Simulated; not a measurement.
# CuO2: energy against volume

The task, for CuO2: follow the energy without spin against volume.

Program: an electronic-structure code. Level of theory: DFT r2SCAN+U, scalar-relativistic, plane waves, PAW. These are calculated values, not measurements.

**1. The structure to begin with**

The structure is cubic, space group Fm-3m (No. 225). Conventional cell: a = 4.853 Å, b = 4.853 Å, c = 4.853 Å, α = 90.00°, β = 90.00°, γ = 90.00°. Around Cu (site symmetry m-3m) lie 8 O at 2.10 Å. Around O (site symmetry -43m) lie 4 Cu at 2.10 Å.

As a file:

```
Cu O
1.0
     0.00000    2.42674    2.42674
     2.42674    0.00000    2.42674
     2.42674    2.42674    0.00000
Cu O
1 2
Direct
  0.00000 0.00000 0.00000
  0.25000 0.25000 0.25000
  0.75000 0.75000 0.75000
```

This cell was relaxed beforehand with the same method: volume 9.53 Å³/atom, gap on the mesh none (metal), site moments up to 1.1 μB.

This is a hypothetical structure, made by putting the elements on a prototype's sites.

**2. V/V0 = 0.8, start: no spin polarisation**

Input file input.yaml:

```yaml
crystal:
  lattice:
    - [0.0, 2.2527855281, 2.2527855281]
    - [2.2527855281, 0.0, 2.2527855281]
    - [2.2527855281, 2.2527855281, 0.0]
  atoms:
    - { symbol: Cu, position: [0.0, 0.0, 0.0] }
    - { symbol: O, position: [0.25, 0.25, 0.25] }
    - { symbol: O, position: [0.75, 0.75, 0.75] }
basis:
  ecutwfc: 500
kpoints:
  mp_grid: { grid: [14, 14, 14] }
hamiltonian:
  xc: r2scan
  hubbard: { sites: [{ species: Cu, l: d, u_eff: 4.0 }] }
scf:
  occupations: { method: gaussian, width: 0.1 }
output:
  forces: true
  stress: true
  eigenvalues: true
```

The run is started by

```
> dft run input.yaml --threads 1 --pin off --max-ram 2560MiB --backend cpu --events-out ev --progress --plain --runs-dir out
```

What it wrote (excerpt; [...] marks lines left out):

```text
Warning: RAYON_NUM_THREADS=1 ignored (pool sized by the plan → 1); use --threads N
Cu: projections on atomic orbitals take those of the free atom [Ne] 3s2 3p6 3d10 4s1, of charge +0.00 (hamiltonian.pseudopotentials.projection_atoms); the dataset's partial waves leave at most 2.0e-6 of an orbital's norm unspanned inside its sphere
O: projections on atomic orbitals take those of the free atom [He] 2s2 2p4, of charge +0.00 (hamiltonian.pseudopotentials.projection_atoms); the dataset's partial waves leave at most 1.9e-8 of an orbital's norm unspanned inside its sphere
[...]
Pseudopotentials: kind: paw
Pseudopotential: Cu, paw, valence charge 19, recommended cutoff 500 eV (meta_gga), Cu.paw
Pseudopotential: O, paw, valence charge 6, recommended cutoff 500 eV (meta_gga), O.paw
Functional definition: r2SCAN
[...]
Crystal: 3 atoms, lattice volume = 22.866 Å³
Basis set: ecut = 500 eV, 561 PW (Γ), exchange–correlation on 96×96×96 points (64 copies of the dense FFT grid, shifted against one another)
Bands: 20, of which v1, the nominal top of the filled ones, is band 16 counted from 1 (15 counted from 0)
Symmetry: 48 space group operations
Space group: Fm-3m (ITA 225), of the structure as read, at distance tolerance 2.8e-5 Å
k-points: 104 of 2744
[...]
SCF iter   1: F=—  HF=-7760.430827 eV  |F-HF|=—  |Δ(HF+E_count)|=         —  Δρ=1.48e-1  dr2=3.64e0  dr2_τ=8.73e-3  ethr=3.10e-3  ⟨swp⟩=4.4  Hψ=8086  notcnv=0
[...]
SCF iter  16: F=-7760.432477 eV  HF=-7760.432477 eV  |F-HF|=2.23e-8  |Δ(HF+E_count)|=   6.16e-8  Δρ=2.10e-5  dr2=4.92e-8  dr2_τ=5.91e-9  ethr=3.23e-10  ⟨swp⟩=2.4  Hψ=6383  notcnv=0
[...]
SCF converged after 16 iterations
Free energy (F): -7760.432477 eV
[...]
E sigma→0 (E₀):  -7760.409514 eV
Entropy (-TS):   -0.045926 eV (-15.309 meV/atom)
Fermi energy:    13.389524 eV
[...]
--- Forces (eV/Å), atoms counted from 1 ---
  atom   1  Cu     0.00000000    -0.00000000    -0.00000000
  atom   2  O      0.00000000     0.00000000     0.00000000
  atom   3  O      0.00000000     0.00000000     0.00000000
[...]
--- Stress (GPa, compression-positive) ---
       54.096136       0.000000       0.000000
        0.000000      54.096136       0.000000
       -0.000000       0.000000      54.096136
  P = ⅓ Tr σ = 54.0961 GPa (540.961 kbar)
--- Band table (eV; the first three rows and the last of 104) ---
  k-point 0: bands = ["-103.2941", "-59.1036", "-59.1036", "-59.1036", "-9.4812", "-3.7304", "5.3734", "5.3734", "5.3734", "8.5176", "8.5176", "11.9890", "11.9890", "11.9890", "13.3215", "13.3215", "13.3215", "21.9517", "26.9236", "26.9236"]
[...]
Occupation matrices written to <dir>
```

Run time: 7.1 s. Hardware: 1 thread of Intel Xeon Platinum 8559C (Emerald Rapids), shared host; peak memory 0.48 GiB.

This run gives -2586.8032 eV/atom at zero smearing, pressure 54.10 GPa and no gap on the mesh. The log warns that the count of filled bands differs between k-points.

**3. V/V0 = 0.86, start: no spin polarisation**

Edit input.yaml of step 2 so:

```diff
@@ -2,5 +2,5 @@
   lattice:
-    - [0.0, 2.2527855281, 2.2527855281]
-    - [2.2527855281, 0.0, 2.2527855281]
-    - [2.2527855281, 2.2527855281, 0.0]
+    - [0.0, 2.3077530608, 2.3077530608]
+    - [2.3077530608, 0.0, 2.3077530608]
+    - [2.3077530608, 2.3077530608, 0.0]
   atoms:
```

The run is started by

```
> dft run input.yaml --threads 1 --pin off --max-ram 2560MiB --backend cpu --events-out ev --progress --plain --runs-dir out
```

What it wrote (excerpt; [...] marks lines left out):

```text
Warning: RAYON_NUM_THREADS=1 ignored (pool sized by the plan → 1); use --threads N
Cu: projections on atomic orbitals take those of the free atom [Ne] 3s2 3p6 3d10 4s1, of charge +0.00 (hamiltonian.pseudopotentials.projection_atoms); the dataset's partial waves leave at most 2.0e-6 of an orbital's norm unspanned inside its sphere
O: projections on atomic orbitals take those of the free atom [He] 2s2 2p4, of charge +0.00 (hamiltonian.pseudopotentials.projection_atoms); the dataset's partial waves leave at most 1.9e-8 of an orbital's norm unspanned inside its sphere
[...]
[... 4 set-up lines as earlier in the session ...]
[...]
Crystal: 3 atoms, lattice volume = 24.581 Å³
[...]
SCF converged after 15 iterations
Free energy (F): -7760.863829 eV
[...]
E sigma→0 (E₀):  -7760.839793 eV
Entropy (-TS):   -0.048072 eV (-16.024 meV/atom)
Fermi energy:    11.792627 eV
[...]
--- Forces (eV/Å), atoms counted from 1 ---
  atom   1  Cu     0.00000000    -0.00000000     0.00000000
  atom   2  O     -0.00000000     0.00000000    -0.00000000
  atom   3  O     -0.00000000    -0.00000000     0.00000000
[...]
--- Stress (GPa, compression-positive) ---
       28.075785      -0.000000       0.000000
        0.000000      28.075785      -0.000000
        0.000000       0.000000      28.075785
  P = ⅓ Tr σ = 28.0758 GPa (280.758 kbar)
--- Band table (eV; the first three rows and the last of 104) ---
  k-point 0: bands = ["-104.5421", "-60.3500", "-60.3500", "-60.3500", "-10.2568", "-5.2303", "4.4813", "4.4813", "4.4813", "7.2949", "7.2949", "10.5471", "10.5471", "10.5471", "11.7082", "11.7082", "11.7082", "19.6568", "25.1773", "25.1773"]
[...]
Occupation matrices written to <dir>
```

Wall time 7.1 s (1 thread of Intel Xeon Platinum 8559C (Emerald Rapids), shared host); peak memory 0.49 GiB.

This run gives -2586.9466 eV/atom at zero smearing, pressure 28.08 GPa and no gap on the mesh. The log warns that the count of filled bands differs between k-points.

**4. V/V0 = 0.92, start: no spin polarisation**

Edit input.yaml of step 3 so:

```diff
@@ -2,5 +2,5 @@
   lattice:
-    - [0.0, 2.3077530608, 2.3077530608]
-    - [2.3077530608, 0.0, 2.3077530608]
-    - [2.3077530608, 2.3077530608, 0.0]
+    - [0.0, 2.3602198634, 2.3602198634]
+    - [2.3602198634, 0.0, 2.3602198634]
+    - [2.3602198634, 2.3602198634, 0.0]
   atoms:
@@ -22 +22,5 @@
   eigenvalues: true
+  write_density: true
+  write_potential: true
+  elf: true
+  volumetric_format: npy
```

The run is started by

```
> dft run input.yaml --threads 1 --pin off --max-ram 2560MiB --backend cpu --events-out ev --progress --plain --runs-dir out
```

What it wrote (excerpt; [...] marks lines left out):

```text
Warning: RAYON_NUM_THREADS=1 ignored (pool sized by the plan → 1); use --threads N
Cu: projections on atomic orbitals take those of the free atom [Ne] 3s2 3p6 3d10 4s1, of charge +0.00 (hamiltonian.pseudopotentials.projection_atoms); the dataset's partial waves leave at most 2.0e-6 of an orbital's norm unspanned inside its sphere
O: projections on atomic orbitals take those of the free atom [He] 2s2 2p4, of charge +0.00 (hamiltonian.pseudopotentials.projection_atoms); the dataset's partial waves leave at most 1.9e-8 of an orbital's norm unspanned inside its sphere
[...]
[... 4 set-up lines as earlier in the session ...]
[...]
Crystal: 3 atoms, lattice volume = 26.296 Å³
[...]
SCF converged after 16 iterations
Free energy (F): -7761.061537 eV
[...]
E sigma→0 (E₀):  -7761.036481 eV
Entropy (-TS):   -0.050112 eV (-16.704 meV/atom)
Fermi energy:    10.405494 eV
[...]
--- Forces (eV/Å), atoms counted from 1 ---
  atom   1  Cu    -0.00000000    -0.00000000     0.00000000
  atom   2  O      0.00000000     0.00000000     0.00000000
  atom   3  O      0.00000000     0.00000000     0.00000000
[...]
--- Stress (GPa, compression-positive) ---
        9.943846       0.000000       0.000000
       -0.000000       9.943846       0.000000
        0.000000      -0.000000       9.943846
  P = ⅓ Tr σ = 9.9438 GPa (99.438 kbar)
--- Band table (eV; the first three rows and the last of 104) ---
  k-point 0: bands = ["-105.6259", "-61.4335", "-61.4335", "-61.4335", "-10.9453", "-6.5317", "3.6994", "3.6994", "3.6994", "6.2280", "6.2280", "9.2915", "9.2915", "9.2915", "10.3076", "10.3076", "10.3076", "17.6596", "23.6383", "23.6383"]
[...]
Occupation matrices written to <dir>
```

Wall time 8.2 s (1 thread of Intel Xeon Platinum 8559C (Emerald Rapids), shared host); peak memory 0.49 GiB.

Axes a, b and c in the maps are those of this run's conventional cell (a, b, c = 4.720, 4.720, 4.720 Å).

Density in a lattice plane of the grid's cell (edges 4.72 and 4.72 Å, at 0.250 of the third edge), which holds O.

Values in e/Å³, 12 rows by 12 columns:
```
0.16 0.24 0.51 0.76 0.51 0.23 0.16 0.24 0.51 0.75 0.51 0.23
0.20 0.51 2.31 4.45 2.33 0.51 0.21 0.51 2.31 4.42 2.32 0.51
0.24 0.75 4.42 7.63 4.45 0.76 0.24 0.76 4.45 7.63 4.42 0.75
0.20 0.51 2.32 4.42 2.31 0.51 0.21 0.51 2.33 4.45 2.31 0.51
0.16 0.23 0.51 0.75 0.51 0.24 0.16 0.23 0.51 0.76 0.51 0.24
0.16 0.16 0.20 0.24 0.20 0.16 0.16 0.16 0.21 0.24 0.21 0.16
0.16 0.24 0.51 0.75 0.51 0.23 0.16 0.24 0.51 0.76 0.51 0.23
0.21 0.51 2.31 4.42 2.32 0.51 0.20 0.51 2.31 4.45 2.33 0.51
0.24 0.76 4.45 7.63 4.42 0.75 0.24 0.75 4.42 7.63 4.45 0.76
0.21 0.51 2.33 4.45 2.31 0.51 0.20 0.51 2.32 4.42 2.31 0.51
0.16 0.23 0.51 0.76 0.51 0.24 0.16 0.23 0.51 0.75 0.51 0.24
0.16 0.16 0.21 0.24 0.21 0.16 0.16 0.16 0.20 0.24 0.20 0.16
```
Columns run along the first of these edges and rows up along the second, over one cell in 12 and 12 even steps from the bottom left corner. Atoms in the plane (fractional): O at (0.25, 0.25), O at (0.75, 0.75), O at (0.25, 0.75), O at (0.75, 0.25).

ELF in the same plane.

Values, 12 rows by 12 columns:
```
0.07 0.18 0.55 0.67 0.55 0.18 0.07 0.18 0.55 0.67 0.54 0.18
0.08 0.55 0.82 0.75 0.82 0.55 0.08 0.55 0.82 0.74 0.82 0.54
0.08 0.67 0.74 0.30 0.75 0.67 0.08 0.67 0.75 0.30 0.74 0.67
0.08 0.54 0.82 0.74 0.82 0.55 0.08 0.55 0.82 0.75 0.82 0.55
0.07 0.18 0.54 0.67 0.55 0.18 0.07 0.18 0.55 0.67 0.55 0.18
0.08 0.07 0.08 0.08 0.08 0.07 0.08 0.07 0.08 0.08 0.08 0.07
0.07 0.18 0.55 0.67 0.54 0.18 0.07 0.18 0.55 0.67 0.55 0.18
0.08 0.55 0.82 0.74 0.82 0.54 0.08 0.55 0.82 0.75 0.82 0.55
0.08 0.67 0.75 0.30 0.74 0.67 0.08 0.67 0.74 0.30 0.75 0.67
0.08 0.55 0.82 0.75 0.82 0.55 0.08 0.54 0.82 0.74 0.82 0.55
0.07 0.18 0.55 0.67 0.55 0.18 0.07 0.18 0.54 0.67 0.55 0.18
0.08 0.07 0.08 0.08 0.08 0.07 0.08 0.07 0.08 0.08 0.08 0.07
```
Columns run along the first of these edges and rows up along the second, over one cell in 12 and 12 even steps from the bottom left corner. Atoms in the plane (fractional): O at (0.25, 0.25), O at (0.75, 0.75), O at (0.25, 0.75), O at (0.75, 0.25).

Both are smooth fields of the valence electrons: close to the nuclei they are not physical.

Outside the cores ELF peaks at 0.84 in the shell around O, 0.6 Å from O.

This run gives -2587.0122 eV/atom at zero smearing, pressure 9.94 GPa and no gap on the mesh. The log warns that the count of filled bands differs between k-points.

**5. V/V0 = 0.96, start: no spin polarisation**

Edit input.yaml of step 4 so:

```diff
@@ -2,5 +2,5 @@
   lattice:
-    - [0.0, 2.3602198634, 2.3602198634]
-    - [2.3602198634, 0.0, 2.3602198634]
-    - [2.3602198634, 2.3602198634, 0.0]
+    - [0.0, 2.393941846, 2.393941846]
+    - [2.393941846, 0.0, 2.393941846]
+    - [2.393941846, 2.393941846, 0.0]
   atoms:
@@ -22,5 +22 @@
   eigenvalues: true
-  write_density: true
-  write_potential: true
-  elf: true
-  volumetric_format: npy
```

The run is started by

```
> dft run input.yaml --threads 1 --pin off --max-ram 2560MiB --backend cpu --events-out ev --progress --plain --runs-dir out
```

What it wrote (excerpt; [...] marks lines left out):

```text
Warning: RAYON_NUM_THREADS=1 ignored (pool sized by the plan → 1); use --threads N
Cu: projections on atomic orbitals take those of the free atom [Ne] 3s2 3p6 3d10 4s1, of charge +0.00 (hamiltonian.pseudopotentials.projection_atoms); the dataset's partial waves leave at most 2.0e-6 of an orbital's norm unspanned inside its sphere
O: projections on atomic orbitals take those of the free atom [He] 2s2 2p4, of charge +0.00 (hamiltonian.pseudopotentials.projection_atoms); the dataset's partial waves leave at most 1.9e-8 of an orbital's norm unspanned inside its sphere
[...]
[... 4 set-up lines as earlier in the session ...]
[...]
Crystal: 3 atoms, lattice volume = 27.439 Å³
[...]
SCF converged after 14 iterations
Free energy (F): -7761.099327 eV
[...]
E sigma→0 (E₀):  -7761.073638 eV
Entropy (-TS):   -0.051378 eV (-17.126 meV/atom)
Fermi energy:    9.577996 eV
[...]
--- Forces (eV/Å), atoms counted from 1 ---
  atom   1  Cu    -0.00000000     0.00000000     0.00000000
  atom   2  O      0.00000000     0.00000000     0.00000000
  atom   3  O      0.00000000    -0.00000000    -0.00000000
[...]
--- Stress (GPa, compression-positive) ---
        1.005105       0.000000      -0.000000
        0.000000       1.005105       0.000000
        0.000000       0.000000       1.005105
  P = ⅓ Tr σ = 1.0051 GPa (10.051 kbar)
--- Band table (eV; the first three rows and the last of 104) ---
  k-point 0: bands = ["-106.2719", "-62.0800", "-62.0800", "-62.0800", "-11.3637", "-7.3077", "3.2294", "3.2294", "3.2294", "5.5893", "5.5893", "8.5410", "8.5410", "8.5410", "9.4724", "9.4724", "9.4724", "16.4702", "22.7095", "22.7095"]
[...]
Occupation matrices written to <dir>
```

Wall time 8 s (1 thread of Intel Xeon Platinum 8559C (Emerald Rapids), shared host); peak memory 0.51 GiB.

This run gives -2587.0245 eV/atom at zero smearing, pressure 1.01 GPa and no gap on the mesh. The log warns that the count of filled bands differs between k-points.

(Part 1 of 2 ends here.)
